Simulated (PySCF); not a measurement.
# CrF₆ (-2): ligand-field states

Wanted: ligand-field states for CrF₆ (-2).

Programs: PySCF 2.14.0, with routines of our own; each step states its level. All values are computed. Atoms count from 0.

### 1 The starting structure

7 atoms, charge -2, states of the metal's open shell are computed; geometry from: model geometry, bond lengths from ionic radii.

### 2 Ligand-field states: state-averaged CASSCF in water

What the job is given:

```
{"job": {"kind": "lf", "basis": {"metal": "x2c-TZVPall", "ligand": "x2c-SVPall"}, "nevpt": true, "solvent": "water"}, "charge": -2, "metal": "Cr", "open_shell": "d2"}
Cr     0.000000     0.000000     0.000000
F      0.000000     0.000000     1.850000
F      0.000000     0.000000    -1.850000
F      1.850000     0.000000     0.000000
F     -1.850000     0.000000     0.000000
F      0.000000     1.850000     0.000000
F     -0.000000    -1.850000     0.000000
```

Level: state-averaged CASSCF of the metal d shell, SC-NEVPT2 on the averaged canonical orbitals, state-interaction spin-orbit coupling.

Run with:

```console
OMP_NUM_THREADS=1 python lf_run.py task.json out
```

The driver reads the jobs from task.json and runs them one after another.

Log, cut to the lines that bear on the results:

```text
basis functions 132, electrons 80, active (2e, 5o)
stage 1: DIIS on the effective Fock matrix, level shift 0.30
cycle   1  E = -1645.6049878652  dE = -1.646e+03  max|g| = 1.152e+00
cycle   2  E = -1645.3774990408  dE =  2.275e-01  max|g| = 7.868e-01
cycle   3  E = -1646.5840924067  dE = -1.207e+00  max|g| = 1.786e-01
cycle   4  E = -1646.6112558991  dE = -2.716e-02  max|g| = 7.978e-02
cycle   5  E = -1646.6175429012  dE = -6.287e-03  max|g| = 3.098e-02
cycle   6  E = -1646.6192775073  dE = -1.735e-03  max|g| = 9.314e-03
cycle   7  E = -1646.6193777700  dE = -1.003e-04  max|g| = 1.145e-02
cycle   8  E = -1646.6194540608  dE = -7.629e-05  max|g| = 7.791e-03
cycle   9  E = -1646.6194681997  dE = -1.414e-05  max|g| = 5.304e-03
cycle  10  E = -1646.6194837150  dE = -1.552e-05  max|g| = 3.471e-03
[... 6 cycles left out ...]
cycle  17  E = -1646.6194711344  dE =  8.026e-06  max|g| = 5.819e-03
cycle  18  E = -1646.6194588632  dE =  1.227e-05  max|g| = 7.045e-03
cycle  19  E = -1646.6194407951  dE =  1.807e-05  max|g| = 8.540e-03
cycle  20  E = -1646.6194140390  dE =  2.676e-05  max|g| = 1.037e-02
cycle  21  E = -1646.6193742363  dE =  3.980e-05  max|g| = 1.262e-02
cycle  22  E = -1646.6193148400  dE =  5.940e-05  max|g| = 1.537e-02
cycle  23  E = -1646.6192258486  dE =  8.899e-05  max|g| = 1.879e-02
cycle  24  E = -1646.6190914507  dE =  1.344e-04  max|g| = 2.297e-02
cycle  25  E = -1646.6188835060  dE =  2.079e-04  max|g| = 2.814e-02
cycle  26  E = -1646.6185437251  dE =  3.398e-04  max|g| = 3.464e-02
stage 2: quasi-Newton rotations from the point of smallest gradient
cycle  28  E = -1646.6194923761  dE = -4.640e-06  max|g| = 2.909e-03
cycle  29  E = -1646.6194974292  dE = -5.053e-06  max|g| = 3.345e-04
cycle  30  E = -1646.6194976132  dE = -1.840e-07  max|g| = 1.455e-04
cycle  31  E = -1646.6194976501  dE = -3.687e-08  max|g| = 4.103e-05
cycle  32  E = -1646.6194976521  dE = -1.975e-09  max|g| = 1.032e-05
cycle  33  E = -1646.6194976522  dE = -1.212e-10  max|g| = 1.982e-06
converged average energy = -1646.6194976522

 mult deg   label        CASSCF/cm-1   NEVPT2/cm-1
   3   3   3T1g                0.0           0.0
   1   3   1T2g            15186.1       13300.1
   1   2   1Eg             15650.2       13524.3
   3   3   3T2g            17840.5       21870.5
   1   1   1A1g            32411.6       29362.2
   3   3   3T1g            31587.4       31838.9
   1   3   1T2g            34151.4       35730.5
   1   3   1T1g            37889.4       39202.3
   3   1   3A2g            37620.1       45371.6
   1   2   1Eg             53726.8       58458.6
   1   1   1A1g            74674.5       73232.7

spin-orbit levels / cm-1
      0.00  x2  3T1g 1.00
      6.29  x3  3T1g 1.00
    383.66  x3  3T1g 1.00
    569.80  x1  3T1g 1.00
  13487.45  x3  1T2g 1.00
  13724.23  x2  1Eg 1.00
  21928.91  x1  3T2g 1.00
  22009.79  x3  3T2g 1.00
  22143.57  x3  3T2g 1.00
  22147.13  x2  3T2g 1.00
  29538.30  x1  1A1g 0.99
  31831.07  x1  3T1g 0.99
  31925.07  x3  3T1g 1.00
  32150.45  x3  3T1g 1.00
  32161.00  x2  3T1g 1.00
  35935.95  x3  1T2g 1.00
  39406.85  x3  1T1g 1.00
  45585.87  x3  3A2g 1.00
  58665.76  x2  1Eg 1.00
  73442.11  x1  1A1g 1.00
```

Run time: 9.7 s. Hardware: 1 thread of Arm Neoverse V1, shared host; peak memory 0.32 GiB.

In short:

| quantity | value |
| --- | --- |
| spin-orbit constant ζ | 270 cm⁻¹ |

Powder susceptibility:

| T (K) | χT (cm³ K/mol) | μ(eff) |
| --- | --- | --- |
| 2 | 0.051 | 0.64 |
| 5 | 0.099 | 0.89 |
| 10 | 0.126 | 1.00 |
| 20 | 0.155 | 1.11 |
| 30 | 0.179 | 1.20 |
| 50 | 0.227 | 1.35 |
| 75 | 0.287 | 1.51 |
| 100 | 0.345 | 1.66 |
| 150 | 0.460 | 1.92 |
| 200 | 0.566 | 2.13 |
| 250 | 0.659 | 2.30 |
| 300 | 0.738 | 2.43 |

### 3 Ligand-field states: state-averaged CASSCF (axial bond length × 0.9) in water

What the job is given:

```
{"job": {"kind": "lf", "basis": {"metal": "x2c-TZVPall", "ligand": "x2c-SVPall"}, "nevpt": true, "solvent": "water", "reuse": true}, "charge": -2, "metal": "Cr", "open_shell": "d2"}
Cr     0.000000     0.000000     0.000000
F      0.000000     0.000000     1.665000
F      0.000000     0.000000    -1.665000
F      1.850000     0.000000     0.000000
F     -1.850000     0.000000     0.000000
F      0.000000     1.850000     0.000000
F     -0.000000    -1.850000     0.000000
```

With the program's defaults for keys left out, this is: state-averaged CASSCF of the metal d shell, SC-NEVPT2 on the averaged canonical orbitals, state-interaction spin-orbit coupling.

Log:

```text
basis functions 132, electrons 80, active (2e, 5o)
start from the orbitals of the previous structure
stage 1: DIIS on the effective Fock matrix, level shift 0.30
cycle   1  E = -1644.4355497677  dE = -1.644e+03  max|g| = 3.159e+00
cycle   2  E = -1646.4157677463  dE = -1.980e+00  max|g| = 4.844e-01
cycle   3  E = -1646.4545976446  dE = -3.883e-02  max|g| = 4.012e-01
cycle   4  E = -1646.5772217377  dE = -1.226e-01  max|g| = 1.289e-01
cycle   5  E = -1646.5856391684  dE = -8.417e-03  max|g| = 7.305e-02
cycle   6  E = -1646.5841024664  dE =  1.537e-03  max|g| = 1.177e-01
cycle   7  E = -1646.5861519852  dE = -2.050e-03  max|g| = 1.079e-01
cycle   8  E = -1646.5875026511  dE = -1.351e-03  max|g| = 8.286e-02
cycle   9  E = -1646.5887850233  dE = -1.282e-03  max|g| = 5.925e-02
cycle  10  E = -1646.5896157555  dE = -8.307e-04  max|g| = 4.579e-02
cycle  11  E = -1646.5902977239  dE = -6.820e-04  max|g| = 3.894e-02
cycle  12  E = -1646.5906527382  dE = -3.550e-04  max|g| = 3.825e-02
cycle  13  E = -1646.5904958968  dE =  1.568e-04  max|g| = 4.036e-02
cycle  14  E = -1646.5902950645  dE =  2.008e-04  max|g| = 4.299e-02
cycle  15  E = -1646.5897655435  dE =  5.295e-04  max|g| = 4.986e-02
stage 2: quasi-Newton rotations from the point of smallest gradient
cycle  17  E = -1646.5916878778  dE = -1.035e-03  max|g| = 9.357e-03
cycle  18  E = -1646.5918832181  dE = -1.953e-04  max|g| = 6.665e-03
cycle  19  E = -1646.5919056660  dE = -2.245e-05  max|g| = 1.670e-03
cycle  20  E = -1646.5919077647  dE = -2.099e-06  max|g| = 9.584e-04
cycle  21  E = -1646.5919085510  dE = -7.863e-07  max|g| = 1.497e-04
cycle  22  E = -1646.5919085827  dE = -3.169e-08  max|g| = 4.239e-05
cycle  23  E = -1646.5919085865  dE = -3.788e-09  max|g| = 1.341e-05
cycle  24  E = -1646.5919085867  dE = -2.181e-10  max|g| = 2.893e-06
converged average energy = -1646.5919085867

 mult deg   label        CASSCF/cm-1   NEVPT2/cm-1
   3   2   3Eg                 0.0           0.0
   3   1   3A2g             2726.8        3660.0
   1   1   1A1g            14115.5       11502.2
   1   2   1Eg             14825.2       13020.9
   1   1   1B2g            18012.7       16871.1
   1   1   1B1g            18311.1       17034.0
   3   2   3Eg             18862.8       22565.1
   3   1   3A2g            28163.0       27534.0
   3   1   3B2g            25295.7       29175.9
   1   1   1A1g            33201.8       30577.4
   1   1   1A2g            34210.6       34687.6
   1   2   1Eg             34143.6       35629.0
   3   2   3Eg             40281.2       41255.4
   1   1   1B2g            40971.2       42463.9
   1   2   1Eg             47782.6       49533.2
   3   1   3B1g            44517.5       51953.1
   1   1   1A1g            56968.8       59515.5
   1   1   1B1g            60214.2       64783.0
   1   1   1A1g            85700.6       85926.0

spin-orbit levels / cm-1
      0.00  x1  3Eg 1.00
      3.38  x1  3Eg 1.00
    201.07  x2  3Eg 1.00
    392.03  x1  3Eg 0.99
    414.50  x1  3Eg 1.00
   3876.89  x2  3A2g 1.00
   3878.54  x1  3A2g 0.99
  11719.53  x1  1A1g 1.00
  13224.45  x2  1Eg 1.00
  17073.11  x1  1B2g 1.00
  17246.31  x1  1B1g 1.00
  22701.30  x1  3Eg 1.00
  22709.51  x1  3Eg 1.00
  22785.87  x2  3Eg 1.00
  22860.88  x1  3Eg 1.00
  22863.27  x1  3Eg 1.00
  27748.98  x1  3A2g 1.00
  27750.06  x2  3A2g 1.00
  29391.67  x2  3B2g 1.00
  29392.21  x1  3B2g 1.00
  30793.36  x1  1A1g 1.00
  34906.21  x1  1A2g 1.00
  35844.62  x2  1Eg 1.00
  41331.45  x1  3Eg 1.00
  41334.95  x1  3Eg 1.00
  41471.52  x2  3Eg 1.00
  41579.41  x1  3Eg 0.97
  41613.68  x1  3Eg 1.00
  42706.52  x1  1B2g 0.97
  49747.19  x2  1Eg 1.00
```

It took 6.9 s on 1 thread of Arm Neoverse V1, shared host; peak memory 0.32 GiB.

Warnings kept with the result: strongly covalent, metal-shell active space is small for this complex.

Key values:

| quantity | value |
| --- | --- |
| spin-orbit constant ζ | 269 cm⁻¹ |

Powder susceptibility:

| T (K) | χT (cm³ K/mol) | μ(eff) |
| --- | --- | --- |
| 2 | 0.042 | 0.58 |
| 20 | 0.118 | 0.97 |
| 100 | 0.380 | 1.74 |
| 300 | 0.788 | 2.51 |

### 4 Ligand-field states: state-averaged CASSCF (axial bond length × 0.95) in water

Settings changed since step 3:

```diff
@@ -2,4 +2,4 @@
 Cr     0.000000     0.000000     0.000000
-F      0.000000     0.000000     1.665000
-F      0.000000     0.000000    -1.665000
+F      0.000000     0.000000     1.757500
+F      0.000000     0.000000    -1.757500
 F      1.850000     0.000000     0.000000
```

Method: state-averaged CASSCF of the metal d shell, SC-NEVPT2 on the averaged canonical orbitals, state-interaction spin-orbit coupling.

Log:

```text
basis functions 132, electrons 80, active (2e, 5o)
start from the orbitals of the previous structure
stage 1: DIIS on the effective Fock matrix, level shift 0.30
cycle   1  E = -1645.8912695720  dE = -1.646e+03  max|g| = 1.962e+00
cycle   2  E = -1646.5873186813  dE = -6.960e-01  max|g| = 2.407e-01
cycle   3  E = -1646.6114342169  dE = -2.412e-02  max|g| = 8.833e-02
cycle   4  E = -1646.6055743896  dE =  5.860e-03  max|g| = 1.089e-01
cycle   5  E = -1646.6062919906  dE = -7.176e-04  max|g| = 7.370e-02
cycle   6  E = -1646.6061550522  dE =  1.369e-04  max|g| = 7.550e-02
cycle   7  E = -1646.6034777742  dE =  2.677e-03  max|g| = 1.000e-01
cycle   8  E = -1646.5942748924  dE =  9.203e-03  max|g| = 1.564e-01
cycle   9  E = -1646.5584138598  dE =  3.586e-02  max|g| = 2.737e-01
cycle  10  E = -1646.4858035169  dE =  7.261e-02  max|g| = 4.210e-01
cycle  11  E = -1646.2664614498  dE =  2.193e-01  max|g| = 8.191e-01
cycle  12  E = -1645.6758865859  dE =  5.906e-01  max|g| = 1.339e+00
cycle  13  E = -1644.8279749592  dE =  8.479e-01  max|g| = 1.762e+00
cycle  14  E = -1644.4373417725  dE =  3.906e-01  max|g| = 1.513e+00
cycle  15  E = -1644.1822346021  dE =  2.551e-01  max|g| = 1.526e+00
stage 2: quasi-Newton rotations from the point of smallest gradient
cycle  17  E = -1646.6121354962  dE = -5.844e-03  max|g| = 6.630e-02
cycle  18  E = -1646.6153080745  dE = -3.173e-03  max|g| = 1.289e-02
cycle  19  E = -1646.6154370800  dE = -1.290e-04  max|g| = 4.315e-03
cycle  20  E = -1646.6154626022  dE = -2.552e-05  max|g| = 1.183e-03
cycle  21  E = -1646.6154641173  dE = -1.515e-06  max|g| = 3.250e-04
cycle  22  E = -1646.6154642654  dE = -1.481e-07  max|g| = 9.351e-05
cycle  23  E = -1646.6154642744  dE = -8.976e-09  max|g| = 2.004e-05
cycle  24  E = -1646.6154642752  dE = -8.433e-10  max|g| = 3.227e-06
converged average energy = -1646.6154642752

 mult deg   label        CASSCF/cm-1   NEVPT2/cm-1
   3   2   3Eg                 0.0           0.0
   3   1   3A2g             1128.6        1551.2
   1   1   1A1g            15055.1       12786.4
   1   2   1Eg             15027.5       13183.6
   1   1   1B2g            16365.9       14812.7
   1   1   1B1g            16740.9       15003.8
   3   2   3Eg             18501.2       22439.3
   3   1   3B2g            21243.2       25279.7
   1   1   1A1g            32819.9       29836.2
   3   1   3A2g            30075.3       29953.5
   3   2   3Eg             35216.3       35810.9
   1   2   1Eg             34381.9       35929.6
   1   1   1A2g            36291.6       37256.0
   1   1   1B2g            37281.5       38904.5
   1   2   1Eg             42059.5       43631.5
   3   1   3B1g            40750.7       48426.6
   1   1   1A1g            56164.9       60252.5
   1   1   1B1g            56701.2       61432.4
   1   1   1A1g            78614.9       77829.4

spin-orbit levels / cm-1
      0.00  x1  3Eg 1.00
      4.68  x1  3Eg 1.00
    181.66  x2  3Eg 0.99
    348.13  x1  3Eg 0.97 3A2g 0.03
    400.05  x1  3Eg 1.00
   1774.43  x2  3A2g 0.99
   1795.37  x1  3A2g 0.97 3Eg 0.03
  12994.87  x1  1A1g 1.00
  13380.03  x2  1Eg 1.00
  15008.65  x1  1B2g 1.00
  15210.60  x1  1B1g 1.00
  22568.03  x1  3Eg 1.00
  22577.94  x1  3Eg 1.00
  22652.22  x2  3Eg 1.00
  22726.79  x1  3Eg 1.00
  22729.97  x1  3Eg 1.00
  25491.69  x2  3B2g 1.00
  25492.52  x1  3B2g 1.00
  29957.68  x1  1A1g 0.71 3A2g 0.29
  30160.04  x2  3A2g 1.00
  30242.46  x1  3A2g 0.71 1A1g 0.29
  35888.13  x1  3Eg 1.00
  35898.41  x1  3Eg 1.00
  35961.76  x2  3Eg 0.75 1Eg 0.25
  36141.58  x1  3Eg 1.00
  36154.82  x1  3Eg 1.00
  36198.85  x2  1Eg 0.75 3Eg 0.25
  37468.81  x1  1A2g 1.00
  39119.86  x1  1B2g 1.00
  43842.28  x2  1Eg 1.00
```

Run time: 6.6 s. Hardware: 1 thread of Arm Neoverse V1, shared host; peak memory 0.31 GiB.

Warnings kept with the result: strongly covalent, metal-shell active space is small for this complex.

In short:

| quantity | value |
| --- | --- |
| spin-orbit constant ζ | 270 cm⁻¹ |

Powder susceptibility:

| T (K) | χT (cm³ K/mol) | μ(eff) |
| --- | --- | --- |
| 2 | 0.040 | 0.57 |
| 20 | 0.129 | 1.02 |
| 100 | 0.397 | 1.78 |
| 300 | 0.788 | 2.51 |

### 5 Ligand-field states: state-averaged CASSCF (axial bond length × 1.05) in water

Settings changed since step 4:

```diff
@@ -2,4 +2,4 @@
 Cr     0.000000     0.000000     0.000000
-F      0.000000     0.000000     1.757500
-F      0.000000     0.000000    -1.757500
+F      0.000000     0.000000     1.942500
+F      0.000000     0.000000    -1.942500
 F      1.850000     0.000000     0.000000
```

Level: state-averaged CASSCF of the metal d shell, SC-NEVPT2 on the averaged canonical orbitals, state-interaction spin-orbit coupling.

Log:

```text
basis functions 132, electrons 80, active (2e, 5o)
start from the orbitals of the previous structure
stage 1: DIIS on the effective Fock matrix, level shift 0.30
cycle   1  E = -1645.1513305197  dE = -1.645e+03  max|g| = 3.464e+00
cycle   2  E = -1646.5413206359  dE = -1.390e+00  max|g| = 3.475e-01
cycle   3  E = -1646.5922011219  dE = -5.088e-02  max|g| = 1.248e-01
cycle   4  E = -1646.5804715985  dE =  1.173e-02  max|g| = 1.530e-01
cycle   5  E = -1646.5422217343  dE =  3.825e-02  max|g| = 2.438e-01
cycle   6  E = -1646.4201197491  dE =  1.221e-01  max|g| = 5.039e-01
cycle   7  E = -1646.1038232643  dE =  3.163e-01  max|g| = 8.688e-01
cycle   8  E = -1645.2355758160  dE =  8.682e-01  max|g| = 1.742e+00
cycle   9  E = -1644.3269478586  dE =  9.086e-01  max|g| = 1.794e+00
cycle  10  E = -1643.5616684990  dE =  7.653e-01  max|g| = 1.853e+00
cycle  11  E = -1643.3857692284  dE =  1.759e-01  max|g| = 2.077e+00
cycle  12  E = -1643.3398566282  dE =  4.591e-02  max|g| = 2.240e+00
cycle  13  E = -1643.3346462660  dE =  5.210e-03  max|g| = 2.375e+00
cycle  14  E = -1643.3369582033  dE = -2.312e-03  max|g| = 2.475e+00
cycle  15  E = -1643.3442426735  dE = -7.284e-03  max|g| = 2.566e+00
stage 2: quasi-Newton rotations from the point of smallest gradient
cycle  17  E = -1646.6079293447  dE = -1.573e-02  max|g| = 4.496e-02
cycle  18  E = -1646.6112396003  dE = -3.310e-03  max|g| = 2.867e-02
cycle  19  E = -1646.6116811496  dE = -4.415e-04  max|g| = 8.720e-03
cycle  20  E = -1646.6117795283  dE = -9.838e-05  max|g| = 3.985e-03
cycle  21  E = -1646.6117928155  dE = -1.329e-05  max|g| = 1.060e-03
cycle  22  E = -1646.6117940607  dE = -1.245e-06  max|g| = 4.042e-04
cycle  23  E = -1646.6117942139  dE = -1.531e-07  max|g| = 5.552e-05
cycle  24  E = -1646.6117942198  dE = -5.901e-09  max|g| = 1.382e-05
cycle  25  E = -1646.6117942203  dE = -4.870e-10  max|g| = 7.310e-06
converged average energy = -1646.6117942203

 mult deg   label        CASSCF/cm-1   NEVPT2/cm-1
   3   1   3A2g                0.0           0.0
   3   2   3Eg               789.3        1132.8
   1   1   1B2g            15111.5       13311.4
   1   1   1B1g            15673.1       13576.4
   1   2   1Eg             16103.9       14518.4
   1   1   1A1g            16845.3       15081.8
   3   1   3B2g            15794.6       20029.6
   3   2   3Eg             17651.9       21840.7
   1   1   1A1g            32623.7       30144.5
   3   2   3Eg             29989.1       30431.3
   1   1   1B2g            32323.3       34077.3
   3   1   3A2g            33596.9       34409.8
   1   2   1Eg             33037.4       34619.7
   1   2   1Eg             37076.0       38762.9
   1   1   1A2g            39943.7       41808.1
   3   1   3B1g            35824.1       43870.1
   1   1   1A1g            51215.3       55792.8
   1   1   1B1g            52027.2       56992.9
   1   1   1A1g            73793.4       72703.5

spin-orbit levels / cm-1
      0.00  x1  3A2g 0.96 3Eg 0.04
     28.36  x2  3A2g 0.97
   1007.31  x1  3Eg 1.00
   1015.53  x1  3Eg 1.00
   1226.68  x2  3Eg 0.97
   1372.62  x1  3Eg 1.00
   1425.82  x1  3Eg 0.96 3A2g 0.04
  13362.45  x1  1B2g 1.00
  13643.22  x1  1B1g 1.00
  14568.20  x2  1Eg 1.00
  15147.10  x1  1A1g 1.00
  20094.84  x1  3B2g 1.00
  20104.40  x2  3B2g 1.00
  21857.74  x1  3Eg 1.00
  21861.89  x1  3Eg 1.00
  21914.97  x2  3Eg 1.00
  21966.96  x1  3Eg 1.00
  21970.53  x1  3Eg 1.00
  30095.92  x1  1A1g 0.72 3Eg 0.27
  30406.73  x1  3Eg 1.00
  30494.33  x2  3Eg 1.00
  30509.60  x1  3Eg 0.72 1A1g 0.28
  30586.74  x1  3Eg 1.00
  30597.68  x1  3Eg 1.00
  34149.52  x1  1B2g 1.00
  34449.44  x2  3A2g 0.88 1Eg 0.12
  34491.94  x1  3A2g 1.00
  34719.48  x2  1Eg 0.88 3A2g 0.12
  38832.36  x2  1Eg 1.00
  41878.84  x1  1A2g 1.00
```

It took 6.7 s on 1 thread of Arm Neoverse V1, shared host; peak memory 0.32 GiB.

In short:

| quantity | value |
| --- | --- |
| spin-orbit constant ζ | 270 cm⁻¹ |

Powder susceptibility:

| T (K) | χT (cm³ K/mol) | μ(eff) |
| --- | --- | --- |
| 2 | 0.061 | 0.70 |
| 20 | 0.518 | 2.04 |
| 100 | 0.744 | 2.44 |
| 300 | 0.861 | 2.62 |

(Continued in part 2 of 2.)
